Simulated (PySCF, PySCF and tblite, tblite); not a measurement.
# C6H12Se: telling isomers apart by computed NMR, part 2 of 4

PySCF and tblite. Atoms count from 0.

## (5) Boltzmann average, isomer A: properties at PBE0/pcSseg-1

The job: settings as JSON, then the geometry in Å.

```
{"job": {"study": "conf", "smiles": "C[C@@H]1CC[C@H](C)[Se]1", "search": {"seed": 1267, "n_embed": 60, "ff_keep": 14, "window": 2.5, "nmax": 3, "temps": [250, 298.15, 350], "t_ref": 298.15, "order": 0.002}, "level": {"nmr": {"xc": "PBE0", "basis": "pcSseg-1"}, "j": {"xc": "B3LYP", "basis": {"default": "6-31G*", "H": "pcJ-1"}, "nuclei": ["H", "F", "P", "Si", "B"]}}, "kind": "conf"}, "charge": 0, "multiplicity": 1}
C     -2.478833     0.014205    -0.854814
C     -1.410638    -0.030362     0.219821
C     -0.345913     1.047324     0.076692
C      0.861708     0.637215     0.910417
C      1.302528    -0.758621     0.479797
C      2.156752    -0.768339    -0.776273
Se    -0.401830    -1.761561     0.188194
H     -3.014203     0.961755    -0.807942
H     -2.031488    -0.084956    -1.841929
H     -3.193648    -0.795161    -0.718455
H     -1.870798     0.021623     1.211899
H     -0.058148     1.142044    -0.972467
H     -0.740985     2.010067     0.407187
H      1.684918     1.343659     0.788417
H      0.577215     0.621040     1.965418
H      1.832095    -1.271589     1.287053
H      2.385502    -1.791239    -1.069180
H      1.642331    -0.284817    -1.603360
H      3.093629    -0.243036    -0.594035
```

Log:

```text
conformer  sym    E(xTB)   E(DFT)   G(298.15 K)  weight  dipole/D
    1     C1      0.000    0.000    0.000   1.0000    1.937

mean shielding (ppm) by class
class atoms           250 K   298.15 K      350 K
  0 C  0,5          160.492    160.492    160.492
  1 C  1,4          133.799    133.799    133.799
  2 C  2,3          144.493    144.493    144.493
  3 Se 6           1322.004   1322.004   1322.004
  4 H  7,8,9         30.249     30.249     30.249
  5 H  10,15         27.993     27.993     27.993
  6 H  11,13         29.987     29.987     29.987
  7 H  12,14         29.694     29.694     29.694
```

Hardware: 1 thread of Arm Neoverse V2, shared host.

The search (ETKDG and KDG, UFF, GFN2-xTB) embedded 60 structures, kept 1 distinct ones after the force field and 1 after xTB; 1 was carried on (window 2.5 kcal/mol at the search's own energies). Energies: PBE0/pcSseg-1 with D3(BJ).

Conformer by conformer (298 K):

```
no.  group  mirror pair  ΔE xTB  ΔE DFT    ΔG  weight (%)  μ (D)     A, B, C (GHz)
  1     C1          yes    0.00    0.00  0.00       100.0   1.94  2.24, 1.73, 1.19
```

Energies in kcal/mol. ΔG holds xTB vibrations and rotation, symmetry numbers and mirror pairs.

Shifts against references run at the same level (¹H TMS 31.72, ¹³C TMS 186.9, ⁷⁷Se Me2Se 1758 ppm of shielding), by class of atoms, at 298 K:

```
                atoms                                   environment  average
               C1, C4                           sp3 CH bonded to Se     53.1
               C2, C3                             sp3 CH2 in a ring     42.4
               C0, C5                                 methyl carbon     26.4
             H10, H15            hydrogen on an sp3 CH bonded to Se     3.72
             H12, H14              hydrogen on an sp3 CH2 in a ring     2.02
             H11, H13              hydrogen on an sp3 CH2 in a ring     1.73
H7, H8, H9 and 3 more                   hydrogen on a methyl carbon     1.47
                  Se6  selenium bonded to 2 C, in a 5-membered ring      436
```

Couplings (Hz, B3LYP/6-31G*+pcJ-1; one pair named for each class), from conformers that hold 100 % of the weight:

| pair | bonds | average |
| --- | --- | --- |
| H7–H8 | 2 | -13.6 |
| H11–H12 | 2 | -12.9 |
| H11–H14 | 3 | 8.2 |
| H7–H10 | 3 | 7.5 |
| H10–H12 | 3 | 7.1 |
| H10–H11 | 3 | 6.5 |
| H12–H14 | 3 | 5.1 |
| H11–H13 | 3 | 4.8 |
| H10–H13 | 4 | -0.9 |
| H10–H15 | 4 | -0.7 |

Effective distances for nuclear Overhauser effects, ⟨r⁻⁶⟩^(−1/6) over all pairs of two classes (Å): H11···H12 1.96; H10···H12 2.57; H7···H10 2.91; H7···H11 2.91; H10···H11 3.08; H7···H12 3.68.

## (6) GFN2-xTB relaxation, isomer B, conformer 1

The job: settings as JSON, then the geometry in Å.

```
{"job": {"xc": "GFN2-xTB", "basis": "xTB", "kind": "relax"}, "charge": 0, "multiplicity": 1}
C      2.586100     0.332600     0.674900
C      1.277700     0.544300    -0.116300
C      0.852600    -0.737300    -0.823500
C     -0.644700    -0.603900    -1.128200
C     -1.339100    -0.176200     0.176500
C     -2.702700     0.463400    -0.105700
Se    -0.160700     1.083000     1.081400
H      2.883500     1.293100     1.165000
H      2.446100    -0.441500     1.462400
H      3.386500     0.016200    -0.006300
H      1.428100     1.348200    -0.855200
H      1.007500    -1.629000    -0.180900
H      1.409800    -0.863200    -1.761100
H     -0.787700     0.146400    -1.923500
H     -1.054200    -1.575400    -1.469600
H     -1.478200    -1.058000     0.841000
H     -3.355300    -0.251700    -0.631600
H     -3.182100     0.736300     0.857400
H     -2.582900     1.381900    -0.717100
```

Log:

```text
step      E/eV     max force
  0    -602.53834    1.465
  1    -602.63004    0.658
  2    -602.66493    0.181
  3    -602.66799    0.177
  4    -602.67263    0.153
  5    -602.67492    0.111
  6    -602.67746    0.096
  7    -602.67935    0.107
  8    -602.68135    0.105
  9    -602.68273    0.072
 10    -602.68367    0.075
 11    -602.68443    0.065
 12    -602.68532    0.093
 13    -602.68626    0.089
 14    -602.68716    0.077
 15    -602.68804    0.092
 16    -602.68904    0.077
 17    -602.69008    0.088
 18    -602.69098    0.072
 19    -602.69175    0.064
 20    -602.69256    0.072
 21    -602.69354    0.104
 22    -602.69448    0.088
 23    -602.69510    0.058
 24    -602.69546    0.053
 25    -602.69573    0.050
 26    -602.69593    0.047
 27    -602.69602    0.022
 28    -602.69602    0.022
 29    -602.69605    0.014
 30    -602.69612    0.013
 31    -602.69614    0.014
 32    -602.69619    0.015
 33    -602.69622    0.015
 34    -602.69626    0.016
 35    -602.69631    0.021
 36    -602.69636    0.017
 37    -602.69640    0.012
 38    -602.69642    0.017
 39    -602.69645    0.015
 40    -602.69648    0.011
 41    -602.69649    0.008
 42    -602.69650    0.008
 43    -602.69651    0.007
 44    -602.69652    0.006
 45    -602.69652    0.005
 46    -602.69653    0.005
 47    -602.69653    0.006
 48    -602.69654    0.006
 49    -602.69654    0.006
 50    -602.69655    0.005
 51    -602.69655    0.003
```

Gain 0.158 eV; displacement 0.08 Å root mean square.

**GFN2-xTB relaxation, isomer B, conformer 2**

The job: settings as JSON, then the geometry in Å.

```
{"job": {"xc": "GFN2-xTB", "basis": "xTB", "kind": "relax"}, "charge": 0, "multiplicity": 1}
C      2.520600    -0.052100     0.235700
C      1.271100    -0.091600    -0.672800
C      0.270400    -1.142200    -0.186400
C     -0.660700    -0.493300     0.834800
C     -1.087400     0.879500     0.352100
C     -2.332800     0.811100    -0.548600
Se     0.399200     1.646900    -0.664600
H      3.227700     0.721800    -0.136600
H      2.236800     0.205200     1.281000
H      3.022700    -1.034500     0.236100
H      1.596100    -0.337700    -1.700900
H      0.757700    -2.038700     0.238000
H     -0.351900    -1.472700    -1.048100
H     -1.532700    -1.156500     1.036700
H     -0.108900    -0.377900     1.802400
H     -1.311000     1.538700     1.226000
H     -3.182800     0.393500     0.025800
H     -2.604800     1.827100    -0.885000
H     -2.139200     0.182400    -1.433000
```

Log:

```text
step      E/eV     max force
  0    -602.49909    1.559
  1    -602.60590    0.749
  2    -602.63711    0.240
  3    -602.64125    0.162
  4    -602.64407    0.166
  5    -602.64691    0.138
  6    -602.64926    0.112
  7    -602.65089    0.073
  8    -602.65228    0.079
  9    -602.65357    0.085
 10    -602.65465    0.075
 11    -602.65563    0.076
 12    -602.65681    0.090
 13    -602.65841    0.123
 14    -602.66031    0.115
 15    -602.66205    0.090
 16    -602.66334    0.086
 17    -602.66427    0.078
 18    -602.66488    0.053
 19    -602.66522    0.037
 20    -602.66522    0.037
 21    -602.66536    0.029
 22    -602.66580    0.043
 23    -602.66596    0.045
 24    -602.66634    0.046
 25    -602.66665    0.044
 26    -602.66699    0.044
 27    -602.66727    0.045
 28    -602.66751    0.040
 29    -602.66772    0.035
 30    -602.66793    0.033
 31    -602.66813    0.036
 32    -602.66831    0.028
 33    -602.66844    0.028
 34    -602.66852    0.023
 35    -602.66858    0.021
 36    -602.66863    0.019
 37    -602.66869    0.019
 38    -602.66877    0.020
 39    -602.66885    0.027
 40    -602.66894    0.027
 41    -602.66900    0.020
 42    -602.66904    0.015
 43    -602.66908    0.016
 44    -602.66913    0.023
 45    -602.66917    0.019
 46    -602.66921    0.010
 47    -602.66923    0.012
 48    -602.66924    0.010
 49    -602.66925    0.008
 50    -602.66925    0.004
```

Relaxing gained 0.170 eV and moved the atoms by 0.08 Å on average (rms).

## (7) Shieldings, isomer B, conformer 1: PBE0/pcSseg-1

The job: settings as JSON, then the geometry in Å.

```
{"job": {"xc": "PBE0", "basis": "pcSseg-1", "kind": "nmr", "pop": false}, "charge": 0, "multiplicity": 1}
C      2.630612     0.341905     0.650253
C      1.332466     0.518599    -0.111888
C      0.831157    -0.754922    -0.778881
C     -0.637022    -0.559706    -1.130498
C     -1.383056    -0.181564     0.141713
C     -2.746502     0.432275    -0.106141
Se    -0.161688     1.088555     1.094121
H      2.925402     1.275059     1.126724
H      2.519856    -0.418521     1.420855
H      3.422622     0.034713    -0.031566
H      1.435307     1.318992    -0.851869
H      0.931733    -1.593362    -0.085114
H      1.427519    -0.972308    -1.667333
H     -0.732922     0.246246    -1.862423
H     -1.066709    -1.466286    -1.561401
H     -1.475228    -1.051291     0.800400
H     -3.386963    -0.281742    -0.622429
H     -3.220384     0.706050     0.834701
H     -2.656004     1.326559    -0.719659
```

Log:

```text
coarse grid: 68080 points
cycle   1  E = -2636.5198098606  dE = -3.678e-01  |g| = 7.371e-01  |ddm| = 3.912e+00
cycle   2  E = -2636.5238200085  dE = -4.010e-03  |g| = 5.164e-01  |ddm| = 6.756e-01
cycle   3  E = -2636.5629247807  dE = -3.910e-02  |g| = 1.344e-01  |ddm| = 4.411e-01
cycle   4  E = -2636.5669452903  dE = -4.021e-03  |g| = 4.550e-02  |ddm| = 1.878e-01
cycle   5  E = -2636.5675273378  dE = -5.820e-04  |g| = 9.316e-03  |ddm| = 5.510e-02
cycle   6  E = -2636.5675444499  dE = -1.711e-05  |g| = 1.027e-03  |ddm| = 6.895e-03
cycle   7  E = -2636.5675447178  dE = -2.678e-07  |g| = 3.735e-04  |ddm| = 2.106e-03
final grid: 144792 points
cycle   8  E = -2636.5675438117  dE = -1.049e-07  |g| = 4.012e-04  |ddm| = 2.885e-03
cycle   9  E = -2636.5675438058  dE =  5.959e-09  |g| = 4.513e-04  |ddm| = 1.001e-03
cycle  10  E = -2636.5675438457  dE = -3.992e-08  |g| = 3.839e-05  |ddm| = 4.984e-04
cycle  11  E = -2636.5675438461  dE = -3.729e-10  |g| = 1.395e-05  |ddm| = 5.550e-05
converged SCF energy = -2636.5675438461

GIAO shielding tensors (ppm)
atom      isotropic    diamagn.    paramagn.     s11        s22        s33       span
  0 C      162.376     244.907     -82.531    144.195    157.440    185.493     41.298
  1 C      132.652     247.352    -114.699     85.654    151.600    160.703     75.049
  2 C      141.093     248.813    -107.720    110.903    150.561    161.816     50.913
  3 C      141.090     249.010    -107.920    110.888    150.559    161.824     50.937
  4 C      132.644     246.975    -114.331     85.652    151.558    160.721     75.068
  5 C      162.383     244.796     -82.413    144.204    157.450    185.493     41.289
  6 Se    1349.762    2999.531   -1649.769    940.390   1102.221   2006.676   1066.286
  7 H       30.090      28.637       1.453     24.605     27.963     37.702     13.098
  8 H       30.453      29.352       1.101     26.417     29.123     35.820      9.402
  9 H       30.221      27.979       2.241     25.137     27.212     38.313     13.176
 10 H       27.718      32.026      -4.308     22.908     26.241     34.006     11.097
 11 H       30.174      32.076      -1.902     26.105     28.950     35.467      9.361
 12 H       29.650      30.903      -1.253     24.557     27.422     36.970     12.413
 13 H       30.172      32.142      -1.970     26.105     28.947     35.465      9.360
 14 H       29.651      30.945      -1.295     24.558     27.423     36.972     12.414
 15 H       27.717      31.965      -4.248     22.906     26.243     34.004     11.098
 16 H       30.220      27.925       2.295     25.138     27.212     38.311     13.173
 17 H       30.090      28.614       1.476     24.605     27.962     37.702     13.097
 18 H       30.453      29.345       1.108     26.415     29.122     35.821      9.406
```

It took 27 s on 1 thread of Arm Neoverse V2, shared host.

In short: HOMO -5.88 eV, LUMO 0.20 eV; dipole 1.95 D.

## (8) Shieldings, isomer B, conformer 2: PBE0/pcSseg-1

The job: settings as JSON, then the geometry in Å.

```
{"job": {"xc": "PBE0", "basis": "pcSseg-1", "kind": "nmr", "pop": false}, "charge": 0, "multiplicity": 1}
C      2.522598    -0.091657     0.266025
C      1.316289    -0.113758    -0.657081
C      0.236828    -1.102536    -0.230584
C     -0.617103    -0.458260     0.857029
C     -1.130787     0.883928     0.347633
C     -2.359055     0.770002    -0.539045
Se     0.403954     1.666178    -0.668229
H      3.227866     0.673122    -0.053617
H      2.227059     0.124733     1.289946
H      3.026424    -1.057300     0.245426
H      1.643161    -0.302558    -1.683250
H      0.696253    -2.024618     0.130420
H     -0.393250    -1.351839    -1.086747
H     -1.456763    -1.102186     1.125100
H     -0.009423    -0.304893     1.751122
H     -1.338092     1.568115     1.174864
H     -3.195166     0.366533     0.030939
H     -2.641682     1.749480    -0.920054
H     -2.168916     0.116763    -1.387360
```

Log:

```text
coarse grid: 68080 points
cycle   1  E = -2636.5174047444  dE = -3.650e-01  |g| = 7.429e-01  |ddm| = 3.903e+00
cycle   2  E = -2636.5175409363  dE = -1.362e-04  |g| = 5.392e-01  |ddm| = 6.976e-01
cycle   3  E = -2636.5605817417  dE = -4.304e-02  |g| = 1.507e-01  |ddm| = 4.895e-01
cycle   4  E = -2636.5658301896  dE = -5.248e-03  |g| = 4.654e-02  |ddm| = 2.106e-01
cycle   5  E = -2636.5664239430  dE = -5.938e-04  |g| = 1.014e-02  |ddm| = 5.504e-02
cycle   6  E = -2636.5664444436  dE = -2.050e-05  |g| = 1.080e-03  |ddm| = 7.539e-03
cycle   7  E = -2636.5664447136  dE = -2.700e-07  |g| = 3.616e-04  |ddm| = 2.026e-03
final grid: 144792 points
cycle   8  E = -2636.5665604533  dE = -2.080e-07  |g| = 4.249e-04  |ddm| = 3.588e-03
cycle   9  E = -2636.5665604416  dE =  1.171e-08  |g| = 4.886e-04  |ddm| = 9.972e-04
cycle  10  E = -2636.5665604976  dE = -5.600e-08  |g| = 3.694e-05  |ddm| = 4.808e-04
cycle  11  E = -2636.5665604979  dE = -3.220e-10  |g| = 1.798e-05  |ddm| = 6.517e-05
converged SCF energy = -2636.5665604979

GIAO shielding tensors (ppm)
atom      isotropic    diamagn.    paramagn.     s11        s22        s33       span
  0 C      159.406     246.415     -87.009    132.904    156.779    188.534     55.630
  1 C      135.824     246.293    -110.469     97.051    147.379    163.042     65.991
  2 C      147.633     247.599     -99.966    116.724    152.329    173.847     57.123
  3 C      147.602     247.603    -100.001    116.652    152.280    173.874     57.223
  4 C      135.864     246.285    -110.421     97.206    147.333    163.054     65.848
  5 C      159.424     246.417     -86.994    132.918    156.804    188.549     55.631
  6 Se    1295.107    2999.166   -1704.058    925.316   1042.179   1917.826    992.510
  7 H       30.301      29.072       1.228     25.001     28.404     37.496     12.495
  8 H       30.292      29.934       0.359     25.957     29.591     35.328      9.371
  9 H       30.565      28.744       1.822     25.202     27.088     39.406     14.204
 10 H       28.041      31.265      -3.224     23.384     25.715     35.024     11.640
 11 H       30.053      31.149      -1.096     24.845     27.599     37.714     12.868
 12 H       29.494      31.359      -1.864     25.052     27.391     36.039     10.988
 13 H       30.052      31.151      -1.098     24.840     27.601     37.716     12.877
 14 H       29.492      31.358      -1.866     25.048     27.394     36.034     10.986
 15 H       28.045      31.266      -3.220     23.383     25.723     35.030     11.647
 16 H       30.567      28.746       1.821     25.204     27.090     39.405     14.201
 17 H       30.302      29.072       1.230     25.005     28.402     37.498     12.493
 18 H       30.295      29.936       0.359     25.957     29.594     35.333      9.376
```

Wall time 26 s (1 thread of Arm Neoverse V2, shared host).

In short: HOMO -5.91 eV, LUMO 0.32 eV; dipole 1.92 D.

(Continued in part 3 of 4.)
